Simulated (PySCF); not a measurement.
**[Yb(H2S)2]3+: forces at shaken geometries**

Aim: move all atoms of relaxed [Yb(H2S)2]3+ at random and read energies and forces. It is a constructed species; whether it can be made isn't addressed.

The runs use PySCF 2.14.0; PBE0, Yb lcecp-1-SVP with ECP59, S def2-SVP, H def2-SVP; scalar-relativistic core potentials, no spin–orbit coupling.

2 further runs of the same task are left out: 1 for a known fault of the program, 1 that didn't finish.

### Step 1. The starting structure

7 atoms, charge 3, spin multiplicity 1.

Bond lengths: Yb1–S2 2.728 Å, Yb1–S5 2.728 Å, S2–H3 1.374 Å, S2–H4 1.374 Å, S5–H6 1.374 Å, S5–H7 1.374 Å. Angles: S2–Yb1–S5 97.7°, Yb1–S2–H3 107.1°, Yb1–S2–H4 107.4°, H3–S2–H4 97.4°, Yb1–S5–H6 107.1°, Yb1–S5–H7 107.4°, H6–S5–H7 97.4°.

Coordinates:

```
Yb   -1.3351    0.0000    0.0000
S     0.4595    0.2067    2.0437
H     0.7973    1.5337    2.1531
H    -0.2442    0.1051    3.2196
S     0.4595   -0.2067   -2.0437
H     0.7973   -1.5337   -2.1531
H    -0.2442   -0.1051   -3.2196
```

Formal oxidation states: Yb +3. Each metal's 13 4f electrons lie in its core potential, so multiplicities, spins and levels count the valence alone. An earlier session relaxed this geometry at PBE0, Yb lcecp-1-SVP with ECP59, S def2-SVP, H def2-SVP (singlet, point group C2).

Its energy there is -836.406286 Eh.

### Step 2. Atoms moved at random, σ = 0.06 Å

File run.py (the lines that set the calculation):

```python
mol = gto.M(atom='''
Yb    -1.49371    -0.04325    -0.00266
S      0.51295     0.26476     2.07765
H      0.92269     1.45786     2.09757
H     -0.36622     0.12724     3.18909
S      0.50183    -0.23024    -1.91650
H      0.82604    -1.46094    -2.22091
H     -0.21361    -0.11544    -3.22424''',
    basis={'Yb': 'lcecp-1-SVP', 'S': 'def2-SVP', 'H': 'def2-SVP'},
    ecp={'Yb': 'lcecp-1-SVP'},
    charge=3, spin=0)
mf = dft.RKS(mol, xc='PBE0')
mf.grids.atom_grid = (50, 194)  # f atoms: unpruned, at least (60, 302)
mf = mf.density_fit()  # fitting sets: Yb AutoAux, S def2-universal-JKFIT, H def2-universal-JKFIT
mf.conv_tol = 1e-08; mf.max_cycle = 55
mf.kernel(dm0)  # dm0: the density of the relaxed state
```

The run is started by

```sh
> OMP_NUM_THREADS=2 python run.py
```

The log of the run:

```text
init E= -836.283041936272
  HOMO = -0.85785556176776  LUMO = -0.690433685110278  gap/eV = 4.55578
cycle= 1 E= -836.380544363012  delta_E= -0.0975  |g|= 0.0732  |ddm|= 0.342
  HOMO = -0.838528291370731  LUMO = -0.6701409858361  gap/eV = 4.58205
cycle= 2 E= -836.381647842549  delta_E= -0.0011  |g|= 0.0536  |ddm|= 0.168
  HOMO = -0.838083265374595  LUMO = -0.671079367740601  gap/eV = 4.54441
cycle= 3 E= -836.382626442429  delta_E= -0.000979  |g|= 0.00439  |ddm|= 0.0677
  HOMO = -0.839147192758256  LUMO = -0.671160362792345  gap/eV = 4.57115
cycle= 4 E= -836.382632792236  delta_E= -6.35e-06  |g|= 0.00229  |ddm|= 0.00996
  HOMO = -0.838786205152153  LUMO = -0.671208697202298  gap/eV = 4.56002
cycle= 5 E= -836.382634880402  delta_E= -2.09e-06  |g|= 0.000422  |ddm|= 0.00464
  HOMO = -0.838851338526232  LUMO = -0.671182920814176  gap/eV = 4.56249
cycle= 6 E= -836.38263496448  delta_E= -8.41e-08  |g|= 0.000132  |ddm|= 0.000954
  HOMO = -0.838840729171459  LUMO = -0.671207304297076  gap/eV = 4.56154
cycle= 7 E= -836.382634973634  delta_E= -9.15e-09  |g|= 6.04e-05  |ddm|= 0.000432
  HOMO = -0.838848910898731  LUMO = -0.671185290224847  gap/eV = 4.56236
Extra cycle  E= -836.382634972502  delta_E= 1.13e-09  |g|= 8.38e-05  |ddm|= 0.000281
converged SCF energy = -836.382634972502
```

Wall time 2.7 s (2 threads of AMD EPYC 7R43 (Zen 3), shared host).

Result: E = -836.382635 Eh (+0.644 eV from the relaxed state), HOMO -22.83 eV, LUMO -18.26 eV, Mulliken charge on Yb1 +1.89 e, largest force component 4.220 eV/Å. 

```csv
atom,Fx,Fy,Fz (eV/Å)
Yb1,0.908,0.029,0.269
S2,-2.397,-4.220,-0.121
H3,0.740,3.464,0.393
H4,1.016,0.611,-0.639
S5,-1.738,1.839,-1.785
H6,0.498,-1.888,0.058
H7,0.973,0.165,1.825
```

### Step 3. Atoms moved at random, σ = 0.06 Å

File run.py (the lines that set the calculation):

```python
mol = gto.M(atom='''
Yb    -1.43652     0.00887     0.02651
S      0.50597     0.32756     2.05069
H      0.76943     1.55008     2.11121
H     -0.28815    -0.02961     3.27483
S      0.54906    -0.23857    -2.07948
H      0.78595    -1.50644    -2.20489
H     -0.19578    -0.11189    -3.17888''',
    basis={'Yb': 'lcecp-1-SVP', 'S': 'def2-SVP', 'H': 'def2-SVP'},
    ecp={'Yb': 'lcecp-1-SVP'},
    charge=3, spin=0)
mf = dft.RKS(mol, xc='PBE0')
mf.grids.atom_grid = (50, 194)  # f atoms: unpruned, at least (60, 302)
mf = mf.density_fit()  # fitting sets: Yb AutoAux, S def2-universal-JKFIT, H def2-universal-JKFIT
mf.conv_tol = 1e-08; mf.max_cycle = 55
mf.kernel(dm0)  # dm0: the density of the relaxed state
```

The run is started by

```sh
> OMP_NUM_THREADS=2 python run.py
```

The log of the run:

```text
init E= -836.340865595353
  HOMO = -0.847511042734859  LUMO = -0.683680549095428  gap/eV = 4.45805
cycle= 1 E= -836.380269636052  delta_E= -0.0394  |g|= 0.0693  |ddm|= 0.286
  HOMO = -0.839833301674877  LUMO = -0.668048248472839  gap/eV = 4.67451
cycle= 2 E= -836.380936954212  delta_E= -0.000667  |g|= 0.0587  |ddm|= 0.173
  HOMO = -0.83958829977498  LUMO = -0.672957233142915  gap/eV = 4.53426
cycle= 3 E= -836.38216218987  delta_E= -0.00123  |g|= 0.00862  |ddm|= 0.0908
  HOMO = -0.840898727005926  LUMO = -0.671751336777399  gap/eV = 4.60273
cycle= 4 E= -836.382188768713  delta_E= -2.66e-05  |g|= 0.00265  |ddm|= 0.0194
  HOMO = -0.84068439440764  LUMO = -0.672079423450363  gap/eV = 4.58797
cycle= 5 E= -836.382191668628  delta_E= -2.9e-06  |g|= 0.000773  |ddm|= 0.00654
  HOMO = -0.840662995305377  LUMO = -0.672042768546876  gap/eV = 4.58839
cycle= 6 E= -836.382191892883  delta_E= -2.24e-07  |g|= 0.000178  |ddm|= 0.0015
  HOMO = -0.840681062029685  LUMO = -0.672063161039039  gap/eV = 4.58833
cycle= 7 E= -836.382191907994  delta_E= -1.51e-08  |g|= 4.06e-05  |ddm|= 0.000454
  HOMO = -0.840681137142505  LUMO = -0.672061747828842  gap/eV = 4.58837
cycle= 8 E= -836.382191908922  delta_E= -9.28e-10  |g|= 8.92e-06  |ddm|= 0.000109
  HOMO = -0.840680100102706  LUMO = -0.672060240268423  gap/eV = 4.58838
Extra cycle  E= -836.382191908967  delta_E= -4.49e-11  |g|= 6.62e-06  |ddm|= 2.6e-05
converged SCF energy = -836.382191908967
```

Run time: 2.6 s. Hardware: 2 threads of AMD EPYC 7R43 (Zen 3), shared host.

It gives: E = -836.382192 Eh (+0.656 eV from the relaxed state), HOMO -22.88 eV, LUMO -18.29 eV, Mulliken charge on Yb1 +1.88 e, largest force component 5.053 eV/Å. 

```csv
atom,Fx,Fy,Fz (eV/Å)
Yb1,0.943,0.016,-0.149
S2,-2.309,-5.053,0.644
H3,0.499,3.902,0.679
H4,1.370,1.052,-1.585
S5,-0.396,2.169,1.417
H6,0.357,-2.168,-0.161
H7,-0.463,0.083,-0.846
```

### Step 4. Atoms moved at random, σ = 0.03 Å

File run.py (the lines that set the calculation):

```python
mol = gto.M(atom='''
Yb    -1.29628     0.00865     0.03540
S      0.42833     0.18832     2.02705
H      0.79866     1.60051     2.11902
H     -0.24246     0.05659     3.23479
S      0.48153    -0.21457    -2.08909
H      0.77361    -1.53233    -2.12360
H     -0.25343    -0.10717    -3.20357''',
    basis={'Yb': 'lcecp-1-SVP', 'S': 'def2-SVP', 'H': 'def2-SVP'},
    ecp={'Yb': 'lcecp-1-SVP'},
    charge=3, spin=0)
mf = dft.RKS(mol, xc='PBE0')
mf.grids.atom_grid = (50, 194)  # f atoms: unpruned, at least (60, 302)
mf = mf.density_fit()  # fitting sets: Yb AutoAux, S def2-universal-JKFIT, H def2-universal-JKFIT
mf.conv_tol = 1e-08; mf.max_cycle = 55
mf.kernel(dm0)  # dm0: the density of the relaxed state
```

The run is started by

```sh
> OMP_NUM_THREADS=2 python run.py
```

The log of the run:

```text
init E= -836.383173672655
  HOMO = -0.850861405081703  LUMO = -0.672738374708388  gap/eV = 4.84697
cycle= 1 E= -836.40067464808  delta_E= -0.0175  |g|= 0.0352  |ddm|= 0.156
  HOMO = -0.850114876919396  LUMO = -0.668032133980871  gap/eV = 4.95472
cycle= 2 E= -836.400839317615  delta_E= -0.000165  |g|= 0.031  |ddm|= 0.0958
  HOMO = -0.848920967051399  LUMO = -0.667535172424309  gap/eV = 4.93576
cycle= 3 E= -836.401172624311  delta_E= -0.000333  |g|= 0.00323  |ddm|= 0.047
  HOMO = -0.848911551294436  LUMO = -0.668030272303912  gap/eV = 4.92203
cycle= 4 E= -836.401176006442  delta_E= -3.38e-06  |g|= 0.00114  |ddm|= 0.00628
  HOMO = -0.848990748382379  LUMO = -0.667944687793365  gap/eV = 4.92651
cycle= 5 E= -836.401176506257  delta_E= -5e-07  |g|= 0.000339  |ddm|= 0.00238
  HOMO = -0.848935218635025  LUMO = -0.667978261675  gap/eV = 4.92409
cycle= 6 E= -836.401176549735  delta_E= -4.35e-08  |g|= 9.51e-05  |ddm|= 0.000706
  HOMO = -0.848946945588568  LUMO = -0.667961294034934  gap/eV = 4.92487
cycle= 7 E= -836.401176553846  delta_E= -4.11e-09  |g|= 2.19e-05  |ddm|= 0.000211
  HOMO = -0.848943403224497  LUMO = -0.667967384053679  gap/eV = 4.92461
Extra cycle  E= -836.40117655396  delta_E= -1.14e-10  |g|= 2.17e-05  |ddm|= 8.26e-05
converged SCF energy = -836.40117655396
```

Run time: 2.6 s. Hardware: 2 threads of AMD EPYC 7R43 (Zen 3), shared host.

Read off: E = -836.401177 Eh (+0.139 eV from the relaxed state), HOMO -23.10 eV, LUMO -18.18 eV, Mulliken charge on Yb1 +1.86 e, largest force component 1.595 eV/Å. 

```csv
atom,Fx,Fy,Fz (eV/Å)
Yb1,-0.221,-0.060,-0.529
S2,0.615,1.574,0.559
H3,-0.399,-1.595,0.017
H4,0.128,0.098,-0.222
S5,0.250,0.590,1.114
H6,0.076,-0.518,-0.201
H7,-0.449,-0.088,-0.739
```

### Step 5. Results

| σ (Å) | energy rise (eV) | harmonic estimate −½ F·u (eV) | largest force component (eV/Å) |
| --- | --- | --- | --- |
| 0.06 | 0.644 | 0.629 | 4.22 |
| 0.06 | 0.656 | 0.674 | 5.05 |
| 0.03 | 0.139 | 0.133 | 1.59 |

Every displacement raises the energy. For a harmonic well the rise equals −½ F·u; the two differ by at most 4 % here (a move with σ = 0.03 Å), from anharmonicity, the grid and the small forces left at the relaxed point. The bases are small and lack diffuse functions. Spin–orbit coupling is left out.
